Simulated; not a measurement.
# Monolayer GaAs (honeycomb type, a generated structure) with one Ga vacancy in a 2 × 2 cell: relaxation and tunnelling images

Aim: relax monolayer GaAs (honeycomb type, a generated structure) with one Ga vacancy in a 2 × 2 cell, then simulate its STM images at several biases.

Computed with an electronic-structure code (DFT PBE+D3(BJ), scalar-relativistic, plane waves, PAW, unless a step's input says otherwise).

## (1) The starting structure

Symmetry: P3m1, No. 156, trigonal system. The conventional cell has a = 4.090 Å, b = 4.090 Å, c = 20.482 Å, α = 90.00°, β = 90.00°, γ = 120.00°. Around Ga (site symmetry 3m) lie 3 As at 2.41 Å. As (site symmetry 3m) is surrounded by 3 Ga at 2.41 Å.

Coordinates:

```
CELL_PARAMETERS angstrom
4.08991 0.00000 0.00000
-2.04495 3.54196 0.00000
0.00000 0.00000 20.48200
ATOMIC_POSITIONS crystal
Ga 0.33333 0.66667 0.51177
As 0.66667 0.33333 0.48823
```

Free-standing sheet.

## (2) Relaxing the sheet and its cell in the plane

File input.yaml:

```yaml
crystal:
  lattice:
    - [4.08990562, 0.0, 0.0]
    - [-2.04495281, 3.54196217, 0.0]
    - [0.0, 0.0, 20.4819998404]
  atoms:
    - { symbol: Ga, position: [0.33333333, 0.66666667, 0.5117664253] }
    - { symbol: As, position: [0.66666667, 0.33333333, 0.4882335747] }
basis:
  ecutwfc: 420.0
  fft_grid_basis: typed
kpoints:
  mp_grid: { grid: [9, 9, 1] }
hamiltonian:
  xc: pbe
  dispersion: d3bj
  pseudopotentials: { kind: paw }
scf:
  occupations: { method: gaussian, width: 0.05 }
output:
  forces: true
  eigenvalues: true
  stress: true
efield:
  axis: 3
  dipole_correction: true
  ramp_width: 0.04
relax:
  adjacent_minimum: "off"
  f_tol: 0.02
  max_steps: 60
  cell: { fix: [c, alpha, beta], stress_tol: 0.05 }
```

Launch:

```sh
dft run input.yaml --threads 4 --pin off --max-ram 8847MiB --backend cpu --events-out ev --progress --plain --runs-dir out
```

The program printed:

```text
Warning: RAYON_NUM_THREADS=4 ignored (pool sized by the plan → 4); use --threads N
Engine: dft, aarch64-unknown-linux-gnu
Pseudopotentials: kind: paw
Pseudopotential: Ga, paw, valence charge 13, recommended cutoff 420 eV (normal), Ga.paw
Pseudopotential: As, paw, valence charge 15, recommended cutoff 420 eV (normal), As.paw
Functional definition: PBE
  parameter kappa = 0.804
  parameter beta = 0.06672455060314922
  exchange = pbe_x(kappa = kappa, mu = beta*pi^2/3)
  correlation = pbe_c(beta = beta)
Crystal: 2 atoms, lattice volume = 296.708 Å³
Basis set: ecut = 420 eV, 5781 PW (Γ), exchange–correlation on 60×60×288 points (8 copies of the dense FFT grid, shifted against one another)
Bands: 18, of which v1, the nominal top of the filled ones, is band 14 counted from 1 (13 counted from 0)
Symmetry: 6 space group operations
Space group: P3m1 (ITA 156), of the structure as read, at distance tolerance 6.7e-5 Å
k-points: 12 of 81 (time reversal used)
Non-local potential: Ga, projectors of the file, l = 0: 2, l = 1: 2, l = 2: 3, l = 3: 1
Non-local potential: As, projectors of the file, l = 0: 2, l = 1: 2, l = 2: 3, l = 3: 1
PAW form: soft (Blöchl's): semilocal exchange-correlation on the pseudo side does not see the compensation charge
PAW one-centre angular grid: Ga, 590 points (default); XC on 64 Gauss nodes
PAW one-centre angular grid: As, 590 points (default); XC on 64 Gauss nodes
Initial density: superposition of atomic densities (neutral atoms: chi_scale 0, normalization atom), corrected by the library's trained network
Initial wavefunctions: pseudopotential atomic-orbital guess
Functional: x = pbe(κ = 0.804, μ = 0.2195149727645171), c = pbe(β = 0.06672455060314922)
SCF iter   1: F=—  HF=-8639.294860 eV  |F-HF|=—  |Δ(HF+E_count)|=         —  Δρ=1.51e-3  dr2=1.08e-2  ethr=1.77e-3  p=0.033 e·Å  D=2.03e-2 V/Å  ΔV_dip=-0.42 eV  dr2_dipole=6.61e-6  V_vac-E_F(+/−)=4.50/4.92 eV  ⟨swp⟩=6.5  Hψ=1147  notcnv=0
efield: sawtooth ramp at fractional position 0.9800 (placed from the atoms, in the widest stretch of the axis that holds none; the zero of the levels goes with the place), width 0.0400; the density the first Hamiltonian is built on has a dipole p = 0.033 e·Å; the dipole correction subtracts the counter field D = 2.03e-2 V/Å, which shifts the + side's vacuum level by -0.42 eV against the − side's; the planar-averaged density in the ramp window peaks in size at 5.7e-6 e/Å³
preconditioner: auto → Resta (q_TF=auto, 1.841 Å⁻¹)  ε∞=1.4  [insulator: Δε(μ)=0.621 eV  Ē_g=14.354 eV  σ=0.050 eV  W_gap=1.00  n_scr=30 (ndim 8)  ℏωp=9.1 eV  f_vac=0.777  D(μ)=0.00/eV (n_scr^D=0)  ε∞_Penn≈1.4  vacuum switching on, ρ_ref=1.5e-2 e/Å³]
SCF iter   2: F=—  HF=-8639.293573 eV  |F-HF|=—  |Δ(HF+E_count)|=   1.29e-3  Δρ=6.45e-4  dr2=2.01e-3  ethr=3.84e-5  p=0.038 e·Å  D=2.32e-2 V/Å  ΔV_dip=-0.47 eV  dr2_dipole=2.17e-4  V_vac-E_F(+/−)=4.57/5.04 eV  ⟨swp⟩=2.3  Hψ=406  notcnv=0
SCF iter   3: F=—  HF=-8639.294261 eV  |F-HF|=—  |Δ(HF+E_count)|=   6.88e-4  Δρ=3.23e-4  dr2=1.36e-3  ethr=7.18e-6  p=0.052 e·Å  D=3.19e-2 V/Å  ΔV_dip=-0.65 eV  dr2_dipole=1.35e-4  V_vac-E_F(+/−)=4.51/5.16 eV  ⟨swp⟩=2.5  Hψ=379  notcnv=0
SCF iter   4: F=—  HF=-8639.294201 eV  |F-HF|=—  |Δ(HF+E_count)|=   5.99e-5  Δρ=1.11e-4  dr2=3.34e-5  ethr=4.85e-6  p=0.049 e·Å  D=3.00e-2 V/Å  ΔV_dip=-0.61 eV  dr2_dipole=1.39e-6  V_vac-E_F(+/−)=4.55/5.17 eV  ⟨swp⟩=2.2  Hψ=289  notcnv=0
SCF iter   5: F=—  HF=-8639.294296 eV  |F-HF|=—  |Δ(HF+E_count)|=   9.43e-5  Δρ=5.06e-5  dr2=8.46e-6  ethr=1.19e-7  p=0.050 e·Å  D=3.08e-2 V/Å  ΔV_dip=-0.63 eV  dr2_dipole=4.21e-7  V_vac-E_F(+/−)=4.55/5.18 eV  ⟨swp⟩=2.4  Hψ=394  notcnv=0
SCF iter   6: F=—  HF=-8639.294297 eV  |F-HF|=—  |Δ(HF+E_count)|=   1.81e-6  Δρ=9.01e-6  dr2=2.86e-7  ethr=3.02e-8  p=0.050 e·Å  D=3.07e-2 V/Å  ΔV_dip=-0.63 eV  dr2_dipole=4.10e-11  V_vac-E_F(+/−)=4.55/5.18 eV  ⟨swp⟩=2.2  Hψ=375  notcnv=0
iter 7 did not close the SCF: its close was put off until two iterations running show no level that it waits for move by more than its bar (scf_convergence_deferred on its scf_iter line)
SCF iter   7: F=-8639.294298 eV  HF=-8639.294298 eV  |F-HF|=2.47e-7  |Δ(HF+E_count)|=   4.87e-7  Δρ=2.48e-6  dr2=1.78e-8  ethr=3.57e-10  p=0.050 e·Å  D=3.07e-2 V/Å  ΔV_dip=-0.63 eV  dr2_dipole=1.50e-10  V_vac-E_F(+/−)=4.55/5.18 eV  ⟨swp⟩=10.0  Hψ=1130  notcnv=0
iter 8 did not close the SCF: its close was put off until two iterations running show no level that it waits for move by more than its bar (scf_convergence_deferred on its scf_iter line)
SCF iter   8: F=-8639.294298 eV  HF=-8639.294298 eV  |F-HF|=2.09e-8  |Δ(HF+E_count)|=   2.35e-7  Δρ=5.72e-7  dr2=8.86e-10  ethr=6.34e-11  p=0.050 e·Å  D=3.06e-2 V/Å  ΔV_dip=-0.63 eV  dr2_dipole=2.48e-12  V_vac-E_F(+/−)=4.55/5.18 eV  ⟨swp⟩=4.7  Hψ=905  notcnv=0
iter 9 did not close the SCF: its close was put off until two iterations running show no level that it waits for move by more than its bar (scf_convergence_deferred on its scf_iter line)
SCF iter   9: F=-8639.294298 eV  HF=-8639.294298 eV  |F-HF|=4.04e-10  |Δ(HF+E_count)|=   2.10e-8  Δρ=1.29e-7  dr2=3.70e-11  ethr=3.17e-12  p=0.050 e·Å  D=3.06e-2 V/Å  ΔV_dip=-0.63 eV  dr2_dipole=3.25e-13  V_vac-E_F(+/−)=4.55/5.18 eV  ⟨swp⟩=2.9  Hψ=803  notcnv=0
SCF iter  10: F=-8639.294298 eV  HF=-8639.294298 eV  |F-HF|=3.09e-11  |Δ(HF+E_count)|=  4.33e-10  Δρ=3.89e-8  dr2=4.40e-12  ethr=1.00e-12  p=0.050 e·Å  D=3.06e-2 V/Å  ΔV_dip=-0.63 eV  dr2_dipole=2.78e-15  V_vac-E_F(+/−)=4.55/5.18 eV  ⟨swp⟩=1.1  Hψ=663  notcnv=0
SCF 1 converged in 10 iterations: F = -8639.294298 eV  dr2 = 4.40e-12
relax step   1: F+E_penalty+E_count = -8639.29429824 eV  Δ(F+E_penalty+E_count) = +0.000e0 eV  max|allowed force component| = 1.583e-1 eV/Å  Δτ_max = 0.0000 Å  P = -0.272 GPa  Ω = 296.708 Å³  fix = [c, alpha, beta]  reactions: c +0.040 GPa  (10 SCF iters, dr2 threshold 1.00e-7 eV, accepted)
Crystal: 2 atoms, lattice volume = 290.357 Å³
Basis set: ecut = 420 eV, 5649 PW (Γ), exchange–correlation on 60×60×288 points (8 copies of the dense FFT grid, shifted against one another)
Initial density: handed on by an earlier stage of this run
Initial wavefunctions: those handed on with the density
iter 1 solved again at ethr=1.79e-5 eV; its pass at ethr=3.10e-3 eV (dr2=5.01e-3 eV) is discarded
SCF iter   1: F=—  HF=-8639.316072 eV  |F-HF|=—  |Δ(HF+E_count)|=         —  Δρ=1.20e-3  dr2=5.15e-3  ethr=1.79e-5  p=0.049 e·Å  D=3.06e-2 V/Å  ΔV_dip=-0.63 eV  dr2_dipole=2.07e-4  V_vac-E_F(+/−)=4.46/5.08 eV  ⟨swp⟩=1.8  Hψ=1354  notcnv=0
efield: sawtooth ramp at fractional position 0.9800 (handed on by an earlier solve), width 0.0400; the density the first Hamiltonian is built on has a dipole p = 0.049 e·Å; the dipole correction subtracts the counter field D = 3.06e-2 V/Å, which shifts the + side's vacuum level by -0.63 eV against the − side's; the planar-averaged density in the ramp window peaks in size at 4.0e-6 e/Å³
preconditioner: auto → Resta (q_TF=auto, 1.848 Å⁻¹)  ε∞=1.4  [insulator: Δε(μ)=1.023 eV  Ē_g=14.467 eV  σ=0.050 eV  W_gap=1.00  n_scr=30 (ndim 8)  ℏωp=9.2 eV  f_vac=0.773  D(μ)=0.00/eV (n_scr^D=0)  ε∞_Penn≈1.4  vacuum switching on, ρ_ref=1.5e-2 e/Å³]
SCF iter   2: F=—  HF=-8639.314491 eV  |F-HF|=—  |Δ(HF+E_count)|=   1.58e-3  Δρ=5.95e-4  dr2=1.21e-3  ethr=1.79e-5  p=0.059 e·Å  D=3.67e-2 V/Å  ΔV_dip=-0.75 eV  dr2_dipole=5.25e-5  V_vac-E_F(+/−)=4.32/5.07 eV  ⟨swp⟩=2.0  Hψ=291  notcnv=0
SCF iter   3: F=—  HF=-8639.314311 eV  |F-HF|=—  |Δ(HF+E_count)|=   1.80e-4  Δρ=2.69e-4  dr2=7.25e-4  ethr=4.31e-6  p=0.054 e·Å  D=3.34e-2 V/Å  ΔV_dip=-0.68 eV  dr2_dipole=1.12e-4  V_vac-E_F(+/−)=4.33/5.02 eV  ⟨swp⟩=2.3  Hψ=291  notcnv=0
SCF iter   4: F=—  HF=-8639.314159 eV  |F-HF|=—  |Δ(HF+E_count)|=   1.51e-4  Δρ=5.86e-5  dr2=6.09e-6  ethr=2.59e-6  p=0.058 e·Å  D=3.61e-2 V/Å  ΔV_dip=-0.74 eV  dr2_dipole=4.75e-8  V_vac-E_F(+/−)=4.29/5.02 eV  ⟨swp⟩=2.0  Hψ=241  notcnv=0
SCF iter   5: F=—  HF=-8639.314180 eV  |F-HF|=—  |Δ(HF+E_count)|=   2.03e-5  Δρ=2.16e-5  dr2=1.13e-6  ethr=2.18e-8  p=0.058 e·Å  D=3.61e-2 V/Å  ΔV_dip=-0.74 eV  dr2_dipole=4.97e-9  V_vac-E_F(+/−)=4.28/5.02 eV  ⟨swp⟩=2.0  Hψ=324  notcnv=0
SCF iter   6: F=-8639.314180 eV  HF=-8639.314180 eV  |F-HF|=4.05e-8  |Δ(HF+E_count)|=   3.55e-7  Δρ=5.00e-6  dr2=4.95e-8  ethr=7.14e-10  p=0.058 e·Å  D=3.61e-2 V/Å  ΔV_dip=-0.74 eV  dr2_dipole=2.91e-12  V_vac-E_F(+/−)=4.28/5.02 eV  ⟨swp⟩=5.4  Hψ=1141  notcnv=0
the search or the solves at the SCF's close seem to have found levels that the self-consistency loop had missed (the run counts 1). By its estimate they hold under 1e-12 electrons; where the run keeps them, the occupations were computed again with them
SCF 2 converged in 6 iterations: F = -8639.314180 eV  dr2 = 4.95e-8
relax step   2: F+E_penalty+E_count = -8639.31418016 eV  Δ(F+E_penalty+E_count) = -1.988e-2 eV  max|allowed force component| = 3.367e-2 eV/Å  Δτ_max = 0.0403 Å  P = -0.104 GPa  Ω = 290.357 Å³  energy of the carried Pulay correction = +2.009e-4 eV  fix = [c, alpha, beta]  reactions: c +0.009 GPa  (6 SCF iters, dr2 threshold 2.00e-7 eV, accepted)
Crystal: 2 atoms, lattice volume = 287.216 Å³
iter 1 solved again at ethr=3.39e-6 eV; its pass at ethr=3.10e-3 eV (dr2=9.49e-4 eV) is discarded
SCF iter   1: F=—  HF=-8639.316623 eV  |F-HF|=—  |Δ(HF+E_count)|=         —  Δρ=4.75e-4  dr2=9.90e-4  ethr=3.39e-6  p=0.057 e·Å  D=3.61e-2 V/Å  ΔV_dip=-0.74 eV  dr2_dipole=3.66e-5  V_vac-E_F(+/−)=4.25/4.98 eV  ⟨swp⟩=2.0  Hψ=1327  notcnv=0
efield: sawtooth ramp at fractional position 0.9800 (handed on by an earlier solve), width 0.0400; the density the first Hamiltonian is built on has a dipole p = 0.057 e·Å; the dipole correction subtracts the counter field D = 3.61e-2 V/Å, which shifts the + side's vacuum level by -0.74 eV against the − side's; the planar-averaged density in the ramp window peaks in size at 4.1e-6 e/Å³
preconditioner: auto → Resta (q_TF=auto, 1.851 Å⁻¹)  ε∞=1.4  [insulator: Δε(μ)=1.227 eV  Ē_g=14.427 eV  σ=0.050 eV  W_gap=1.00  n_scr=30 (ndim 8)  ℏωp=9.3 eV  f_vac=0.773  D(μ)=0.00/eV (n_scr^D=0)  ε∞_Penn≈1.4  vacuum switching on, ρ_ref=1.5e-2 e/Å³]
SCF iter   2: F=—  HF=-8639.316322 eV  |F-HF|=—  |Δ(HF+E_count)|=   3.01e-4  Δρ=2.39e-4  dr2=2.46e-4  ethr=3.39e-6  p=0.061 e·Å  D=3.86e-2 V/Å  ΔV_dip=-0.79 eV  dr2_dipole=1.46e-5  V_vac-E_F(+/−)=4.18/4.98 eV  ⟨swp⟩=2.0  Hψ=258  notcnv=0
SCF iter   3: F=—  HF=-8639.316286 eV  |F-HF|=—  |Δ(HF+E_count)|=   3.58e-5  Δρ=1.17e-4  dr2=1.49e-4  ethr=8.79e-7  p=0.059 e·Å  D=3.70e-2 V/Å  ΔV_dip=-0.76 eV  dr2_dipole=2.27e-5  V_vac-E_F(+/−)=4.19/4.95 eV  ⟨swp⟩=2.5  Hψ=318  notcnv=0
SCF iter   4: F=—  HF=-8639.316254 eV  |F-HF|=—  |Δ(HF+E_count)|=   3.21e-5  Δρ=2.69e-5  dr2=1.23e-6  ethr=5.32e-7  p=0.061 e·Å  D=3.81e-2 V/Å  ΔV_dip=-0.78 eV  dr2_dipole=3.61e-9  V_vac-E_F(+/−)=4.17/4.95 eV  ⟨swp⟩=2.0  Hψ=241  notcnv=0
SCF iter   5: F=—  HF=-8639.316273 eV  |F-HF|=—  |Δ(HF+E_count)|=   1.93e-5  Δρ=8.13e-6  dr2=1.59e-7  ethr=4.41e-9  p=0.061 e·Å  D=3.81e-2 V/Å  ΔV_dip=-0.78 eV  dr2_dipole=9.91e-10  V_vac-E_F(+/−)=4.17/4.95 eV  ⟨swp⟩=2.0  Hψ=324  notcnv=0
SCF iter   6: F=-8639.316273 eV  HF=-8639.316273 eV  |F-HF|=1.56e-8  |Δ(HF+E_count)|=   2.01e-8  Δρ=2.47e-6  dr2=1.26e-8  ethr=2.53e-10  p=0.061 e·Å  D=3.81e-2 V/Å  ΔV_dip=-0.78 eV  dr2_dipole=3.31e-11  V_vac-E_F(+/−)=4.17/4.95 eV  ⟨swp⟩=7.6  Hψ=1061  notcnv=0
SCF 3 converged in 6 iterations: F = -8639.316273 eV  dr2 = 1.26e-8
relax step   3: F+E_penalty+E_count = -8639.31627330 eV  Δ(F+E_penalty+E_count) = -2.093e-3 eV  max|allowed force component| = 1.372e-2 eV/Å  Δτ_max = 0.0148 Å  P = -0.009 GPa  Ω = 287.216 Å³  energy of the carried Pulay correction = +3.019e-4 eV  fix = [c, alpha, beta]  reactions: c -0.005 GPa  (6 SCF iters, dr2 threshold 7.09e-8 eV, accepted)
Basis set: ecut = 420 eV, 5649 PW (Γ), exchange–correlation on 54×54×288 points (8 copies of the dense FFT grid, shifted against one another)
Initial wavefunctions: pseudopotential atomic-orbital guess (no wavefunctions were taken with the density)
iter 1 solved again at ethr=2.57e-7 eV; its pass at ethr=3.10e-3 eV (dr2=7.19e-5 eV) is discarded
SCF iter   1: F=—  HF=-8639.315976 eV  |F-HF|=—  |Δ(HF+E_count)|=         —  Δρ=1.24e-5  dr2=1.42e-7  ethr=2.57e-7  p=0.061 e·Å  D=3.81e-2 V/Å  ΔV_dip=-0.78 eV  dr2_dipole=9.86e-11  V_vac-E_F(+/−)=4.17/4.95 eV  ⟨swp⟩=3.2  Hψ=1774  notcnv=0
efield: sawtooth ramp at fractional position 0.9800 (handed on by an earlier solve), width 0.0400; the density the first Hamiltonian is built on has a dipole p = 0.061 e·Å; the dipole correction subtracts the counter field D = 3.81e-2 V/Å, which shifts the + side's vacuum level by -0.78 eV against the − side's; the planar-averaged density in the ramp window peaks in size at 4.1e-6 e/Å³
preconditioner: auto → Resta (q_TF=auto, 1.851 Å⁻¹)  ε∞=1.4  [insulator: Δε(μ)=1.243 eV  Ē_g=14.404 eV  σ=0.050 eV  W_gap=1.00  n_scr=30 (ndim 8)  ℏωp=9.3 eV  f_vac=0.774  D(μ)=0.00/eV (n_scr^D=0)  ε∞_Penn≈1.4  vacuum switching on, ρ_ref=1.5e-2 e/Å³]
SCF iter   2: F=—  HF=-8639.315988 eV  |F-HF|=—  |Δ(HF+E_count)|=   1.19e-5  Δρ=1.11e-5  dr2=1.54e-7  ethr=5.06e-10  p=0.061 e·Å  D=3.81e-2 V/Å  ΔV_dip=-0.78 eV  dr2_dipole=1.06e-10  V_vac-E_F(+/−)=4.17/4.95 eV  ⟨swp⟩=2.0  Hψ=384  notcnv=0
SCF iter   3: F=—  HF=-8639.315988 eV  |F-HF|=—  |Δ(HF+E_count)|=   4.54e-8  Δρ=1.84e-6  dr2=5.34e-9  ethr=5.06e-10  p=0.061 e·Å  D=3.81e-2 V/Å  ΔV_dip=-0.78 eV  dr2_dipole=5.81e-11  V_vac-E_F(+/−)=4.17/4.95 eV  ⟨swp⟩=2.0  Hψ=321  notcnv=0
SCF iter   4: F=—  HF=-8639.315988 eV  |F-HF|=—  |Δ(HF+E_count)|=   6.72e-9  Δρ=5.49e-7  dr2=6.40e-10  ethr=1.91e-11  p=0.061 e·Å  D=3.81e-2 V/Å  ΔV_dip=-0.78 eV  dr2_dipole=1.95e-11  V_vac-E_F(+/−)=4.17/4.95 eV  ⟨swp⟩=2.0  Hψ=324  notcnv=0
SCF iter   5: F=—  HF=-8639.315988 eV  |F-HF|=—  |Δ(HF+E_count)|=  1.82e-12  Δρ=1.93e-7  dr2=2.05e-10  ethr=2.29e-12  p=0.061 e·Å  D=3.81e-2 V/Å  ΔV_dip=-0.78 eV  dr2_dipole=1.98e-11  V_vac-E_F(+/−)=4.17/4.95 eV  ⟨swp⟩=2.0  Hψ=384  notcnv=0
SCF iter   6: F=—  HF=-8639.315988 eV  |F-HF|=—  |Δ(HF+E_count)|=  1.64e-11  Δρ=9.10e-8  dr2=6.20e-11  ethr=1.00e-12  p=0.061 e·Å  D=3.81e-2 V/Å  ΔV_dip=-0.78 eV  dr2_dipole=9.58e-12  V_vac-E_F(+/−)=4.17/4.95 eV  ⟨swp⟩=2.0  Hψ=247  notcnv=0
SCF iter   7: F=-8639.315988 eV  HF=-8639.315988 eV  |F-HF|=3.64e-12  |Δ(HF+E_count)|=  3.64e-12  Δρ=3.86e-8  dr2=8.40e-12  ethr=1.00e-12  p=0.061 e·Å  D=3.81e-2 V/Å  ΔV_dip=-0.78 eV  dr2_dipole=1.12e-12  V_vac-E_F(+/−)=4.17/4.95 eV  ⟨swp⟩=7.2  Hψ=1047  notcnv=0
SCF 4 converged in 7 iterations: F = -8639.315988 eV  dr2 = 8.40e-12
relax step   4: F+E_penalty+E_count = -8639.31598838 eV  Δ(F+E_penalty+E_count) = +2.849e-4 eV  max|allowed force component| = 1.367e-2 eV/Å  Δτ_max = 0.0000 Å  P = -0.009 GPa  Ω = 287.216 Å³  fix = [c, alpha, beta]  reactions: c -0.005 GPa  stress off target by 1.14e-2 GPa on what of the cell is left free  SCF on the basis re-selected at this cell (its energy is not comparable with the rows above)  (7 SCF iters)
basis re-selected at this cell: Δ(F+E_penalty+E_count) = +2.849e-4 eV, ΔP = -0.000 GPa vs the last step (what re-selecting the basis moved, of the pressure what is left beyond the Pulay correction that the steps carried, after the strain that the cell walked since its last selection, with what the two solves' SCF thresholds leave and, on support functions, any second-order correction that the steps lacked; it is no measure of the basis error at this ecutwfc). The dense FFT grid was sized anew with the basis: this SCF ran on 27×27×144 points, the steps before it on 30×30×144, so part of this shift can come from that change (see relax.cell in the input reference). This SCF's stress stands 1.14e-2 GPa from its target on what of the cell is left free (relax.cell.stress_tol is 5.00e-2 GPa) and its largest allowed force component is 1.37e-2 eV/Å (relax.f_tol is 2.00e-2 eV/Å): within both
SCF converged after 7 iterations
Free energy (F): -8639.315988 eV
Harris-Foulkes:  -8639.315988 eV  (|F-HF|=3.64e-12)
Internal energy: -8639.315988 eV  (E = F + TS)
E sigma→0 (E₀):  -8639.315988 eV
Fermi energy:    -2.547032 eV
Dipole field:    D = 0.038146 V/Å  (p = 0.060547 e·Å, saw-weighted, corrected)
Work function:   Φ+ = 4.1700 eV   Φ− = 4.9513 eV
Levels:          The Fermi level and band energies are counted from a zero that moves with the ramp; work functions are not
--- Per-component energies (eV) ---
  E_band       = -611.376259
  E_kinetic    = 217.053395
  E_local      = -17888.902838  (includes V_loc(G=0)·N_el)
  E_nonlocal   = -246.974564
  E_hartree    = 8809.871054
  E_xc         = -147.240545
  E_vxc        = -135.593693  (∫ρ·V_xc dr)
  E_paw        = -3822.572119  (= ΣΔE_a)
  E_vpaw       = -176.725333  (= ΣTr[D̂ρ^β])
  E_aug_tail   = -0.000123  (compensation charges beyond the density's cutoff)
  E_efield     = 0.001155  (sawtooth field / dipole correction)
  E_vefield    = 0.024899  (∫n·V_field dr)
  E_ewald      = 4439.714553
  E_disp       = -0.265954  (pairwise vdW)
  E_smearing   = -0.000000  (= −TS)
  E_closure    = 0.000000  (closes the sum)
  Σ components = -8639.315988   (vs F -8639.315988, Δ=0.00e0)
--- Forces (eV/Å), atoms counted from 1 ---
  atom   1  Ga     0.00000000    -0.00000000    -0.01367612
  atom   2  As    -0.00000000     0.00000000     0.01367087
  max |Σ_I F_I| component: 5.24e-6 eV/Å
--- Stress (GPa, compression-positive) ---
       -0.011415       0.000000      -0.000000
        0.000000      -0.011415      -0.000000
       -0.000000      -0.000000      -0.005248
  P = ⅓ Tr σ = -0.0094 GPa (-0.094 kbar)
--- Band table (eV; the first three rows and the last of 12) ---
  k-point 0: bands = ["-37.6603", "-37.6603", "-37.6243", "-37.6243", "-37.6208", "-17.6006", "-17.5009", "-17.5009", "-17.4396", "-17.4396", "-14.2880", "-5.6712", "-3.2435", "-3.2435", "-1.9263", "0.2178", "1.7756", "1.9099"]
  k-point 1: bands = ["-37.6603", "-37.6602", "-37.6244", "-37.6243", "-37.6207", "-17.5968", "-17.5046", "-17.4999", "-17.4414", "-17.4364", "-14.1719", "-5.7584", "-4.2884", "-3.4745", "-0.9424", "0.3634", "1.7309", "1.9333"]
  k-point 2: bands = ["-37.6604", "-37.6598", "-37.6245", "-37.6243", "-37.6205", "-17.5888", "-17.5129", "-17.4981", "-17.4457", "-17.4274", "-13.8388", "-6.6951", "-4.6660", "-3.9534", "-0.5267", "0.4066", "2.0434", "2.4014"]
  k-point 11: bands = ["-37.6598", "-37.6597", "-37.6246", "-37.6245", "-37.6199", "-17.5698", "-17.5264", "-17.5003", "-17.4517", "-17.4116", "-12.5861", "-9.0807", "-6.3045", "-3.1692", "-1.3491", "2.2740", "3.4442", "4.0204"]
--- Relaxed structure (3 steps of the walk, 3 accepted, 1 SCFs on fresh bases) ---
  F+E_penalty+E_count = -8639.31598838 eV   max|allowed force component| = 1.367e-2 eV/Å   (the final SCF, on the basis selected at the relaxed cell)
  cell:  # Å, volume = 287.2155 Å³
    - [4.023948809085147, -2.4408924223996696e-18, -6.253252242185279e-83]
    - [-2.0119744045425736, 3.4848418921958753, -1.0115750720845692e-83]
    - [-3.1315908789629305e-82, -2.3929853611635127e-82, 20.4819998404]
  atoms:
    - { symbol: Ga, position: [0.33333333333333337, 0.6666666666666666, 0.5144564961064342] }
    - { symbol: As, position: [0.6666666666666665, 0.3333333333333333, 0.4855435038935659] }
```

Run time: 15 s. Hardware: 4 threads of Arm Neoverse N1, shared host; peak memory 0.57 GiB.

Step by step:

| step | E - E(step 1) (eV/cell) | largest force component (eV/Å) |
| --- | --- | --- |
| 1 | 0.0000 | 0.1583 |
| 2 | -0.0199 | 0.0337 |
| 3 | -0.0220 | 0.0137 |
| 4 | -0.0217 | 0.0137 |

Step 1 is the start. Step 4 repeats the geometry before it on a plane-wave basis chosen anew for that cell, so its energy need not be comparable with the rows above.

|  | before | after | change |
| --- | --- | --- | --- |
| a (Å) | 4.090 | 4.024 | -1.6 % |
| b (Å) | 4.090 | 4.024 | -1.6 % |
| γ (°) | 120.00 | 120.00 | +0.0 % |
| thickness between outer atoms (Å) | 0.482 | 0.592 | +22.9 % |

The cell repeats along c, and a dipole correction in the vacuum removes the field between the copies.

From the log: gap on the mesh 1.24 eV; dipole along +c 0.061 e·Å per cell.

## (3) The cell for the images

Ga vacancy before relaxation. Layers, bottom to top:

```
plane  atoms per cell  height over the lowest (Å)
    1             As4                        0.00
    2             Ga3                        0.59
```

[end of part 1 of 3]
